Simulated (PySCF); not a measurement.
# BH7O3Si2: core binding energies at several levels of theory, part 2 of 4

PySCF 2.14.0. Atoms count from 0.

### 4 X-ray photoelectron lines: PBE0, X2C

The job: settings as JSON, then the geometry in Å.

```
{"job": {"kind": "xps", "xc": "PBE0"}, "charge": 0, "multiplicity": 1}
O     -2.099733    -0.369442    -0.947403
Si    -1.894767     0.768031     0.253154
Si     0.398687     0.819407     0.819365
B      1.279724    -0.659762    -0.281986
O      2.596934    -0.782805    -0.587748
O      0.437947    -1.623448    -0.769701
H     -1.377197    -1.013794    -1.006689
H     -2.700926     0.446499     1.474402
H     -2.359324     2.091957    -0.258601
H      0.612271     0.543680     2.279319
H      1.053077     2.139386     0.530005
H      3.145498    -0.079466    -0.229691
H      0.909509    -2.293022    -1.285234
```

Method: delta-SCF UKS PBE0, pcX-2 on the ionised atom, pcseg-1 elsewhere, spin-free X2C.

The program printed:

```text
ground state, core basis on atom 0 (O), 158 functions
  cycle   1  E = -834.38343420  |g| = 1.02e+00
  cycle   2  E = -834.05834096  |g| = 1.65e+00
  cycle   3  E = -834.56781324  |g| = 1.44e-01
  cycle   4  E = -834.57090821  |g| = 7.99e-02
  cycle   5  E = -834.57198383  |g| = 1.13e-02
  cycle   6  E = -834.57201070  |g| = 2.73e-03
  cycle   7  E = -834.57201193  |g| = 1.14e-03
  cycle   8  E = -834.57201172  |g| = 3.80e-04
  E(ground) = -834.57173651 Eh
hole in O 1s of atom 0
  cycle   1  E = -814.01715467  |g| = 2.23e+00
  cycle   2  E = -813.84886603  |g| = 2.01e+00
  cycle   3  E = -814.81625312  |g| = 2.71e-01
  cycle   4  E = -814.83450408  |g| = 8.74e-02
  cycle   5  E = -814.83699750  |g| = 3.09e-02
  cycle   6  E = -814.83733258  |g| = 5.27e-03
  cycle   7  E = -814.83734245  |g| = 2.87e-03
  cycle   8  E = -814.83734517  |g| = 9.37e-04
  cycle   9  E = -814.83734695  |g| = 2.17e-04
  E(ion) = -814.83728747 Eh   <S^2> = 0.7578   hole on atom = 1.000   binding energy = 537.002 eV
ground state, core basis on atom 1 (Si), 169 functions
  cycle   1  E = -834.61185329  |g| = 2.14e-01
  cycle   2  E = -834.61135562  |g| = 7.76e-02
  cycle   3  E = -834.61103179  |g| = 8.56e-02
  cycle   4  E = -834.61237982  |g| = 6.80e-03
  cycle   5  E = -834.61238834  |g| = 9.01e-04
  cycle   6  E = -834.61238881  |g| = 3.01e-04
  E(ground) = -834.61222136 Eh
hole in Si 1s of atom 1
  cycle   1  E = -765.74697095  |g| = 4.38e+00
  cycle   2  E = -766.11681008  |g| = 1.92e+00
  cycle   3  E = -766.62358596  |g| = 6.30e-01
  cycle   4  E = -766.78928009  |g| = 3.08e-01
  cycle   5  E = -766.82366961  |g| = 1.03e-01
  cycle   6  E = -766.82856517  |g| = 7.95e-03
  cycle   7  E = -766.82859338  |g| = 3.29e-03
  cycle   8  E = -766.82859779  |g| = 1.19e-03
  cycle   9  E = -766.82859795  |g| = 3.54e-04
  E(ion) = -766.82844357 Eh   <S^2> = 0.7519   hole on atom = 1.000   binding energy = 1844.491 eV
hole in Si 2p of atom 1
  cycle   1  E = -830.35975825  |g| = 1.22e+00
  cycle   2  E = -830.36481369  |g| = 9.64e-01
  cycle   3  E = -830.66508138  |g| = 2.31e-01
  cycle   4  E = -830.68690363  |g| = 1.11e-01
  cycle   5  E = -830.69104569  |g| = 3.17e-02
  cycle   6  E = -830.69157329  |g| = 3.75e-03
  cycle   7  E = -830.69157934  |g| = 1.55e-03
  cycle   8  E = -830.69158086  |g| = 7.73e-04
  cycle   9  E = -830.69158081  |g| = 2.13e-04
  E(ion) = -830.69142212 Eh   <S^2> = 0.7531   hole on atom = 1.002   binding energy = 106.690 eV
  2p3/2 = 106.459 eV   2p1/2 = 107.076 eV
ground state, core basis on atom 2 (Si), 169 functions
  cycle   1  E = -834.60363829  |g| = 2.07e-01
  cycle   2  E = -834.60366376  |g| = 2.32e-02
  cycle   3  E = -834.60360051  |g| = 2.74e-02
  cycle   4  E = -834.60373283  |g| = 5.33e-03
  cycle   5  E = -834.60374032  |g| = 5.53e-04
  cycle   6  E = -834.60373932  |g| = 1.70e-04
  E(ground) = -834.60329549 Eh
hole in Si 1s of atom 2
  cycle   1  E = -765.76080627  |g| = 4.39e+00
  cycle   2  E = -766.21411216  |g| = 1.88e+00
  cycle   3  E = -766.70464708  |g| = 5.41e-01
  cycle   4  E = -766.81754321  |g| = 2.87e-01
  cycle   5  E = -766.84938651  |g| = 8.37e-02
  cycle   6  E = -766.85242660  |g| = 1.28e-02
  cycle   7  E = -766.85246480  |g| = 8.17e-03
  cycle   8  E = -766.85249024  |g| = 6.48e-04
  cycle   9  E = -766.85249017  |g| = 3.81e-04
  E(ion) = -766.85209555 Eh   <S^2> = 0.7520   hole on atom = 1.000   binding energy = 1843.604 eV
hole in Si 2p of atom 2
  cycle   1  E = -830.36911338  |g| = 1.22e+00
  cycle   2  E = -830.42184741  |g| = 9.18e-01
  cycle   3  E = -830.68889650  |g| = 1.98e-01
  cycle   4  E = -830.70315299  |g| = 1.06e-01
  cycle   5  E = -830.70711727  |g| = 2.37e-02
  cycle   6  E = -830.70739602  |g| = 7.63e-03
  cycle   7  E = -830.70741750  |g| = 1.11e-03
  cycle   8  E = -830.70741942  |g| = 5.26e-04
  cycle   9  E = -830.70742016  |g| = 3.33e-04
  E(ion) = -830.70703348 Eh   <S^2> = 0.7530   hole on atom = 1.002   binding energy = 106.023 eV
  2p3/2 = 105.808 eV   2p1/2 = 106.424 eV
ground state, core basis on atom 3 (B), 158 functions
  cycle   1  E = -834.54028625  |g| = 4.72e-02
  cycle   2  E = -834.54028423  |g| = 1.89e-02
  cycle   3  E = -834.54030953  |g| = 1.62e-02
  cycle   4  E = -834.54036212  |g| = 2.36e-03
  cycle   5  E = -834.54036297  |g| = 2.22e-04
  E(ground) = -834.53989109 Eh
hole in B 1s of atom 3
  cycle   1  E = -826.88437796  |g| = 1.18e+00
  cycle   2  E = -824.93420797  |g| = 1.87e+00
  cycle   3  E = -827.11402815  |g| = 5.60e-01
  cycle   4  E = -827.26446600  |g| = 2.53e-01
  cycle   5  E = -827.29011430  |g| = 1.06e-01
  cycle   6  E = -827.29451993  |g| = 2.46e-02
  cycle   7  E = -827.29470509  |g| = 1.57e-02
  cycle   8  E = -827.29479602  |g| = 3.40e-03
  cycle   9  E = -827.29480573  |g| = 1.15e-03
  cycle  10  E = -827.29480671  |g| = 7.83e-04
  cycle  11  E = -827.29480756  |g| = 3.02e-04
  E(ion) = -827.29436167 Eh   <S^2> = 0.7669   hole on atom = 1.000   binding energy = 197.161 eV
ground state, core basis on atom 4 (O), 158 functions
  cycle   1  E = -834.56948350  |g| = 9.09e-02
  cycle   2  E = -834.56934827  |g| = 3.79e-02
  cycle   3  E = -834.56928046  |g| = 4.30e-02
  cycle   4  E = -834.56959465  |g| = 2.20e-03
  cycle   5  E = -834.56959560  |g| = 4.11e-04
  E(ground) = -834.56921224 Eh
hole in O 1s of atom 4
  cycle   1  E = -813.95920673  |g| = 2.23e+00
  cycle   2  E = -811.95525582  |g| = 2.48e+00
  cycle   3  E = -814.44785886  |g| = 7.85e-01
  cycle   4  E = -814.71511062  |g| = 3.70e-01
  cycle   5  E = -814.76183649  |g| = 1.24e-01
  cycle   6  E = -814.76787849  |g| = 2.55e-02
  cycle   7  E = -814.76829748  |g| = 5.16e-03
  cycle   8  E = -814.76831151  |g| = 1.70e-03
  cycle   9  E = -814.76831351  |g| = 1.14e-03
  cycle  10  E = -814.76831327  |g| = 2.89e-04
  E(ion) = -814.76789323 Eh   <S^2> = 0.7578   hole on atom = 1.000   binding energy = 538.821 eV
```

Wall time 53 s (1 thread of Arm Neoverse V1, shared host); peak memory 0.75 GiB.

The holes in one table. −ε is the ground-state orbital energy:

| hole | stands for | environment | ΔSCF (eV; 2p as the shell's mean) | −ε (eV) | ⟨S²⟩ |
| --- | --- | --- | --- | --- | --- |
| O1s on O0 | O0 | oxygen bonded to Si, H | 537.00 | 522.5 | 0.758 |
| Si1s on Si1 | Si1 | silicon bonded to O, Si, 2 H | 1844.49 | 1806.9 | 0.752 |
| Si2p on Si1 | Si1 | silicon bonded to O, Si, 2 H | 106.66 | 99.7 | 0.753 |
| Si1s on Si2 | Si2 | silicon bonded to B, Si, 2 H | 1843.60 | 1806.3 | 0.752 |
| Si2p on Si2 | Si2 | silicon bonded to B, Si, 2 H | 106.01 | 99.2 | 0.753 |
| B1s on B3 | B3 | boron bonded to 2 O, Si | 197.16 | 186.2 | 0.767 |
| O1s on O4 | O4, O5 | oxygen bonded to B, H | 538.82 | 524.0 | 0.758 |

Each hole run stands for the others of its class of like atoms.

With the spin-orbit splitting: Si1 2p3/2 106.46, 2p1/2 107.08 eV; Si2 2p3/2 105.81, 2p1/2 106.42 eV. The table gives each 2p level as the mean over the whole 2p shell (two parts 2p3/2, one part 2p1/2), which differs a little from the single hole in the log.

### 5 X-ray photoelectron lines: PBE, X2C

Same as in step 4 but for these lines:

```diff
@@ -1,2 +1,2 @@
-{"job": {"kind": "xps", "xc": "PBE0"}, "charge": 0, "multiplicity": 1}
+{"job": {"kind": "xps", "xc": "PBE"}, "charge": 0, "multiplicity": 1}
 O     -2.099733    -0.369442    -0.947403
```

Method: delta-SCF UKS PBE, pcX-2 on the ionised atom, pcseg-1 elsewhere, spin-free X2C.

The program printed:

```text
ground state, core basis on atom 0 (O), 158 functions
  cycle   1  E = -834.25654168  |g| = 1.20e+00
  cycle   2  E = -832.77907533  |g| = 2.87e+00
  cycle   3  E = -834.47974383  |g| = 3.99e-01
  cycle   4  E = -834.50722806  |g| = 2.35e-01
  cycle   5  E = -834.51582655  |g| = 5.46e-02
  cycle   6  E = -834.51664097  |g| = 1.52e-02
  cycle   7  E = -834.51668800  |g| = 7.08e-03
  cycle   8  E = -834.51669598  |g| = 2.15e-03
  cycle   9  E = -834.51669666  |g| = 4.71e-04
  E(ground) = -834.51628800 Eh
hole in O 1s of atom 0
  cycle   1  E = -813.96916635  |g| = 2.25e+00
  cycle   2  E = -813.04779342  |g| = 2.49e+00
  cycle   3  E = -814.70231136  |g| = 4.70e-01
  cycle   4  E = -814.74500098  |g| = 3.32e-01
  cycle   5  E = -814.78754279  |g| = 1.13e-01
  cycle   6  E = -814.79199438  |g| = 3.37e-02
  cycle   7  E = -814.79249426  |g| = 1.19e-02
  cycle   8  E = -814.79254687  |g| = 3.02e-03
  cycle   9  E = -814.79255212  |g| = 5.40e-04
  cycle  10  E = -814.79255272  |g| = 1.96e-04
  E(ion) = -814.79244001 Eh   <S^2> = 0.7563   hole on atom = 1.000   binding energy = 536.713 eV
ground state, core basis on atom 1 (Si), 169 functions
  cycle   1  E = -834.55704528  |g| = 2.71e-01
  cycle   2  E = -834.55582310  |g| = 1.03e-01
  cycle   3  E = -834.55287240  |g| = 1.58e-01
  cycle   4  E = -834.55756783  |g| = 1.86e-02
  cycle   5  E = -834.55762989  |g| = 3.17e-03
  cycle   6  E = -834.55763241  |g| = 1.13e-03
  cycle   7  E = -834.55763336  |g| = 2.80e-04
  E(ground) = -834.55737651 Eh
hole in Si 1s of atom 1
  cycle   1  E = -765.72684832  |g| = 4.42e+00
  cycle   2  E = -764.55761874  |g| = 2.68e+00
  cycle   3  E = -762.93608074  |g| = 1.92e+00
  cycle   4  E = -766.22419106  |g| = 9.90e-01
  cycle   5  E = -766.71898027  |g| = 4.84e-01
  cycle   6  E = -766.77968750  |g| = 2.92e-01
  cycle   7  E = -766.81579072  |g| = 6.22e-02
  cycle   8  E = -766.81798532  |g| = 1.52e-02
  cycle   9  E = -766.81806258  |g| = 1.01e-02
  cycle  10  E = -766.81810120  |g| = 1.55e-03
  cycle  11  E = -766.81810253  |g| = 7.39e-04
  cycle  12  E = -766.81810149  |g| = 2.10e-04
  E(ion) = -766.81787422 Eh   <S^2> = 0.7515   hole on atom = 1.000   binding energy = 1843.286 eV
hole in Si 2p of atom 1
  cycle   1  E = -830.31522863  |g| = 1.23e+00
  cycle   2  E = -829.48947111  |g| = 1.56e+00
  cycle   3  E = -830.49534051  |g| = 5.00e-01
  cycle   4  E = -830.62738602  |g| = 2.47e-01
  cycle   5  E = -830.63964934  |g| = 1.52e-01
  cycle   6  E = -830.65018814  |g| = 2.63e-02
  cycle   7  E = -830.65050874  |g| = 8.46e-03
  cycle   8  E = -830.65053358  |g| = 3.72e-03
  cycle   9  E = -830.65054027  |g| = 9.37e-04
  cycle  10  E = -830.65054018  |g| = 4.04e-04
  E(ion) = -830.65030384 Eh   <S^2> = 0.7519   hole on atom = 1.002   binding energy = 106.317 eV
  2p3/2 = 106.076 eV   2p1/2 = 106.701 eV
ground state, core basis on atom 2 (Si), 169 functions
  cycle   1  E = -834.54912160  |g| = 2.65e-01
  cycle   2  E = -834.54904609  |g| = 4.30e-02
  cycle   3  E = -834.54847193  |g| = 6.58e-02
  cycle   4  E = -834.54930249  |g| = 1.56e-02
  cycle   5  E = -834.54934834  |g| = 2.74e-03
  cycle   6  E = -834.54934821  |g| = 8.00e-04
  cycle   7  E = -834.54934764  |g| = 1.68e-04
  E(ground) = -834.54874300 Eh
hole in Si 1s of atom 2
  cycle   1  E = -765.74008378  |g| = 4.42e+00
  cycle   2  E = -764.56222534  |g| = 2.73e+00
  cycle   3  E = -765.00060595  |g| = 1.71e+00
  cycle   4  E = -766.74976592  |g| = 4.81e-01
  cycle   5  E = -766.78077999  |g| = 3.49e-01
  cycle   6  E = -766.83964562  |g| = 5.54e-02
  cycle   7  E = -766.84041597  |g| = 4.26e-02
  cycle   8  E = -766.84113835  |g| = 1.16e-02
  cycle   9  E = -766.84119312  |g| = 3.33e-03
  cycle  10  E = -766.84119875  |g| = 1.14e-03
  cycle  11  E = -766.84119941  |g| = 3.21e-04
  E(ion) = -766.84067718 Eh   <S^2> = 0.7515   hole on atom = 1.000   binding energy = 1842.430 eV
hole in Si 2p of atom 2
  cycle   1  E = -830.32461089  |g| = 1.23e+00
  cycle   2  E = -829.88785356  |g| = 1.36e+00
  cycle   3  E = -830.55687090  |g| = 4.65e-01
  cycle   4  E = -830.64641285  |g| = 2.28e-01
  cycle   5  E = -830.66223199  |g| = 8.18e-02
  cycle   6  E = -830.66582021  |g| = 3.33e-02
  cycle   7  E = -830.66625074  |g| = 4.03e-03
  cycle   8  E = -830.66625619  |g| = 3.16e-03
  cycle   9  E = -830.66625880  |g| = 8.95e-04
  cycle  10  E = -830.66625977  |g| = 1.26e-04
  E(ion) = -830.66574731 Eh   <S^2> = 0.7518   hole on atom = 1.002   binding energy = 105.662 eV
  2p3/2 = 105.443 eV   2p1/2 = 106.066 eV
ground state, core basis on atom 3 (B), 158 functions
  cycle   1  E = -834.48521759  |g| = 5.84e-02
  cycle   2  E = -834.48507488  |g| = 3.24e-02
  cycle   3  E = -834.48507507  |g| = 3.38e-02
  cycle   4  E = -834.48531194  |g| = 5.54e-03
  cycle   5  E = -834.48531933  |g| = 9.43e-04
  cycle   6  E = -834.48531940  |g| = 4.05e-04
  E(ground) = -834.48468607 Eh
hole in B 1s of atom 3
  cycle   1  E = -826.84363087  |g| = 1.19e+00
  cycle   2  E = -824.04272375  |g| = 2.33e+00
  cycle   3  E = -827.04534332  |g| = 6.38e-01
  cycle   4  E = -827.17787852  |g| = 4.58e-01
  cycle   5  E = -827.24686166  |g| = 1.68e-01
  cycle   6  E = -827.25815553  |g| = 8.67e-02
  cycle   7  E = -827.26099051  |g| = 2.62e-02
  cycle   8  E = -827.26129940  |g| = 5.00e-03
  cycle   9  E = -827.26131133  |g| = 3.60e-03
  cycle  10  E = -827.26131658  |g| = 6.80e-04
  cycle  11  E = -827.26131770  |g| = 2.09e-04
  E(ion) = -827.26072469 Eh   <S^2> = 0.7706   hole on atom = 1.000   binding energy = 196.574 eV
ground state, core basis on atom 4 (O), 158 functions
  cycle   1  E = -834.51423545  |g| = 1.14e-01
  cycle   2  E = -834.51357460  |g| = 6.82e-02
  cycle   3  E = -834.51297982  |g| = 8.99e-02
  cycle   4  E = -834.51440409  |g| = 7.97e-03
  cycle   5  E = -834.51441972  |g| = 1.23e-03
  cycle   6  E = -834.51442236  |g| = 4.76e-04
  E(ground) = -834.51390309 Eh
hole in O 1s of atom 4
  cycle   1  E = -813.91259737  |g| = 2.24e+00
  cycle   2  E = -810.43171413  |g| = 3.04e+00
  cycle   3  E = -814.03673227  |g| = 1.09e+00
  cycle   4  E = -814.56568976  |g| = 6.33e-01
  cycle   5  E = -814.69120292  |g| = 2.49e-01
  cycle   6  E = -814.72081420  |g| = 8.18e-02
  cycle   7  E = -814.72510669  |g| = 1.39e-02
  cycle   8  E = -814.72516884  |g| = 8.21e-03
  cycle   9  E = -814.72519863  |g| = 2.74e-03
  cycle  10  E = -814.72520061  |g| = 8.08e-04
  cycle  11  E = -814.72520118  |g| = 1.18e-04
  E(ion) = -814.72463216 Eh   <S^2> = 0.7564   hole on atom = 1.000   binding energy = 538.493 eV
```

It took 27 s on 1 thread of Arm Neoverse V1, shared host; peak memory 0.62 GiB.

The holes in one table. −ε is the ground-state orbital energy:

| hole | stands for | environment | ΔSCF (eV; 2p as the shell's mean) | −ε (eV) | ⟨S²⟩ |
| --- | --- | --- | --- | --- | --- |
| O1s on O0 | O0 | oxygen bonded to Si, H | 536.71 | 510.1 | 0.756 |
| Si1s on Si1 | Si1 | silicon bonded to O, Si, 2 H | 1843.29 | 1783.7 | 0.751 |
| Si2p on Si1 | Si1 | silicon bonded to O, Si, 2 H | 106.28 | 94.2 | 0.752 |
| Si1s on Si2 | Si2 | silicon bonded to B, Si, 2 H | 1842.43 | 1783.1 | 0.752 |
| Si2p on Si2 | Si2 | silicon bonded to B, Si, 2 H | 105.65 | 93.7 | 0.752 |
| B1s on B3 | B3 | boron bonded to 2 O, Si | 196.57 | 178.6 | 0.771 |
| O1s on O4 | O4, O5 | oxygen bonded to B, H | 538.49 | 511.6 | 0.756 |

Each hole run stands for the others of its class of like atoms.

With the spin-orbit splitting: Si1 2p3/2 106.08, 2p1/2 106.70 eV; Si2 2p3/2 105.44, 2p1/2 106.07 eV. The table gives each 2p level as the mean over the whole 2p shell (two parts 2p3/2, one part 2p1/2), which differs a little from the single hole in the log.

### 6 X-ray photoelectron lines: HF, X2C

Same as in step 5 but for these lines:

```diff
@@ -1,2 +1,2 @@
-{"job": {"kind": "xps", "xc": "PBE"}, "charge": 0, "multiplicity": 1}
+{"job": {"kind": "xps", "xc": "HF"}, "charge": 0, "multiplicity": 1}
 O     -2.099733    -0.369442    -0.947403
```

Level: delta-SCF UKS HF, pcX-2 on the ionised atom, pcseg-1 elsewhere, spin-free X2C.

The program printed:

```text
ground state, core basis on atom 0 (O), 158 functions
  cycle   1  E = -832.41156530  |g| = 7.74e-01
  cycle   2  E = -832.51938967  |g| = 4.53e-01
  cycle   3  E = -832.55615892  |g| = 7.23e-02
  cycle   4  E = -832.55806107  |g| = 1.59e-02
  cycle   5  E = -832.55816867  |g| = 6.13e-03
  cycle   6  E = -832.55818035  |g| = 1.48e-03
  cycle   7  E = -832.55818184  |g| = 3.44e-04
  E(ground) = -832.55818184 Eh
hole in O 1s of atom 0
  cycle   1  E = -812.00787261  |g| = 2.20e+00
  cycle   2  E = -812.54700208  |g| = 1.14e+00
  cycle   3  E = -812.81701240  |g| = 9.68e-02
  cycle   4  E = -812.81968052  |g| = 2.01e-02
  cycle   5  E = -812.82001503  |g| = 1.10e-02
  cycle   6  E = -812.82012002  |g| = 4.72e-03
  cycle   7  E = -812.82014137  |g| = 1.27e-03
  cycle   8  E = -812.82014330  |g| = 4.51e-04
  E(ion) = -812.82014330 Eh   <S^2> = 0.7678   hole on atom = 1.000   binding energy = 537.099 eV
ground state, core basis on atom 1 (Si), 169 functions
  cycle   1  E = -832.59881022  |g| = 8.12e-02
  cycle   2  E = -832.59915628  |g| = 2.55e-02
  cycle   3  E = -832.59924756  |g| = 1.09e-02
  cycle   4  E = -832.59926998  |g| = 8.79e-04
  cycle   5  E = -832.59927041  |g| = 3.02e-04
  E(ground) = -832.59927041 Eh
hole in Si 1s of atom 1
  cycle   1  E = -763.64671336  |g| = 4.32e+00
  cycle   2  E = -764.59193708  |g| = 1.01e+00
  cycle   3  E = -764.69546951  |g| = 1.10e-01
  cycle   4  E = -764.69879900  |g| = 4.56e-02
  cycle   5  E = -764.69959918  |g| = 8.15e-03
  cycle   6  E = -764.69965722  |g| = 3.10e-03
  cycle   7  E = -764.69967518  |g| = 1.56e-03
  cycle   8  E = -764.69968190  |g| = 7.23e-04
  cycle   9  E = -764.69968321  |g| = 3.78e-04
  E(ion) = -764.69968321 Eh   <S^2> = 0.7547   hole on atom = 1.000   binding energy = 1847.642 eV
hole in Si 2p of atom 1
  cycle   1  E = -828.36139786  |g| = 1.21e+00
  cycle   2  E = -828.64974475  |g| = 4.09e-01
  cycle   3  E = -828.68273401  |g| = 4.80e-02
  cycle   4  E = -828.68367245  |g| = 2.54e-02
  cycle   5  E = -828.68401032  |g| = 7.17e-03
  cycle   6  E = -828.68409507  |g| = 3.48e-03
  cycle   7  E = -828.68412605  |g| = 1.50e-03
  cycle   8  E = -828.68413284  |g| = 5.73e-04
  cycle   9  E = -828.68413345  |g| = 2.69e-04
  E(ion) = -828.68413345 Eh   <S^2> = 0.7621   hole on atom = 1.002   binding energy = 106.536 eV
  2p3/2 = 106.330 eV   2p1/2 = 106.924 eV
ground state, core basis on atom 2 (Si), 169 functions
  cycle   1  E = -832.58948251  |g| = 7.21e-02
  cycle   2  E = -832.58964829  |g| = 6.29e-03
  cycle   3  E = -832.58965701  |g| = 2.69e-03
  cycle   4  E = -832.58965871  |g| = 9.19e-04
  cycle   5  E = -832.58965909  |g| = 2.07e-04
  E(ground) = -832.58965909 Eh
hole in Si 1s of atom 2
  cycle   1  E = -763.66205016  |g| = 4.32e+00
  cycle   2  E = -764.62205434  |g| = 1.02e+00
  cycle   3  E = -764.72402099  |g| = 8.71e-02
  cycle   4  E = -764.72587927  |g| = 2.69e-02
  cycle   5  E = -764.72616763  |g| = 7.35e-03
  cycle   6  E = -764.72621307  |g| = 2.85e-03
  cycle   7  E = -764.72622982  |g| = 1.70e-03
  cycle   8  E = -764.72623776  |g| = 9.88e-04
  cycle   9  E = -764.72624081  |g| = 3.80e-04
  E(ion) = -764.72624081 Eh   <S^2> = 0.7552   hole on atom = 1.000   binding energy = 1846.658 eV
hole in Si 2p of atom 2
  cycle   1  E = -828.37096637  |g| = 1.20e+00
  cycle   2  E = -828.67080306  |g| = 4.01e-01
  cycle   3  E = -828.69988853  |g| = 3.60e-02
  cycle   4  E = -828.70048111  |g| = 1.99e-02
  cycle   5  E = -828.70070092  |g| = 6.91e-03
  cycle   6  E = -828.70079023  |g| = 3.73e-03
  cycle   7  E = -828.70082951  |g| = 1.91e-03
  cycle   8  E = -828.70083986  |g| = 8.86e-04
  cycle   9  E = -828.70084182  |g| = 2.69e-04
  E(ion) = -828.70084182 Eh   <S^2> = 0.7620   hole on atom = 1.002   binding energy = 105.820 eV
  2p3/2 = 105.620 eV   2p1/2 = 106.214 eV
ground state, core basis on atom 3 (B), 158 functions
  cycle   1  E = -832.52477341  |g| = 3.13e-02
  cycle   2  E = -832.52492761  |g| = 6.33e-03
  cycle   3  E = -832.52493551  |g| = 2.94e-03
  cycle   4  E = -832.52493729  |g| = 5.07e-04
  cycle   5  E = -832.52493740  |g| = 1.51e-04
  E(ground) = -832.52493740 Eh
hole in B 1s of atom 3
  cycle   1  E = -824.85998484  |g| = 1.16e+00
  cycle   2  E = -825.14605382  |g| = 5.10e-01
  cycle   3  E = -825.24520122  |g| = 1.44e-01
  cycle   4  E = -825.25345438  |g| = 3.61e-02
  cycle   5  E = -825.25425120  |g| = 1.29e-02
  cycle   6  E = -825.25453953  |g| = 6.23e-03
  cycle   7  E = -825.25463336  |g| = 3.00e-03
  cycle   8  E = -825.25465337  |g| = 1.76e-03
  cycle   9  E = -825.25466029  |g| = 7.13e-04
  cycle  10  E = -825.25466174  |g| = 3.01e-04
  E(ion) = -825.25466174 Eh   <S^2> = 0.7762   hole on atom = 1.000   binding energy = 197.834 eV
ground state, core basis on atom 4 (O), 158 functions
  cycle   1  E = -832.55488997  |g| = 3.36e-02
  cycle   2  E = -832.55496717  |g| = 6.70e-03
  cycle   3  E = -832.55497302  |g| = 4.00e-03
  cycle   4  E = -832.55497562  |g| = 3.68e-04
  E(ground) = -832.55497562 Eh
hole in O 1s of atom 4
  cycle   1  E = -811.94805759  |g| = 2.20e+00
  cycle   2  E = -812.48717706  |g| = 1.12e+00
  cycle   3  E = -812.74499575  |g| = 1.01e-01
  cycle   4  E = -812.74799935  |g| = 2.69e-02
  cycle   5  E = -812.74837767  |g| = 1.44e-02
  cycle   6  E = -812.74856265  |g| = 5.04e-03
  cycle   7  E = -812.74859239  |g| = 1.52e-03
  cycle   8  E = -812.74859530  |g| = 5.56e-04
  cycle   9  E = -812.74859567  |g| = 2.27e-04
  E(ion) = -812.74859567 Eh   <S^2> = 0.7676   hole on atom = 1.000   binding energy = 538.959 eV
```

It took 33 s on 1 thread of Arm Neoverse V1, shared host; peak memory 0.65 GiB.

The holes in one table. −ε is the ground-state orbital energy:

| hole | stands for | environment | ΔSCF (eV; 2p as the shell's mean) | −ε (eV) | ⟨S²⟩ |
| --- | --- | --- | --- | --- | --- |
| O1s on O0 | O0 | oxygen bonded to Si, H | 537.10 | 559.2 | 0.768 |
| Si1s on Si1 | Si1 | silicon bonded to O, Si, 2 H | 1847.64 | 1876.3 | 0.755 |
| Si2p on Si1 | Si1 | silicon bonded to O, Si, 2 H | 106.53 | 115.3 | 0.762 |
| Si1s on Si2 | Si2 | silicon bonded to B, Si, 2 H | 1846.66 | 1875.6 | 0.755 |
| Si2p on Si2 | Si2 | silicon bonded to B, Si, 2 H | 105.82 | 114.8 | 0.762 |
| B1s on B3 | B3 | boron bonded to 2 O, Si | 197.83 | 208.6 | 0.776 |
| O1s on O4 | O4, O5 | oxygen bonded to B, H | 538.96 | 560.7 | 0.768 |

Each hole run stands for the others of its class of like atoms.

With the spin-orbit splitting: Si1 2p3/2 106.33, 2p1/2 106.92 eV; Si2 2p3/2 105.62, 2p1/2 106.21 eV. The table gives each 2p level as the mean over the whole 2p shell (two parts 2p3/2, one part 2p1/2), which differs a little from the single hole in the log.

[end of part 2 of 4]
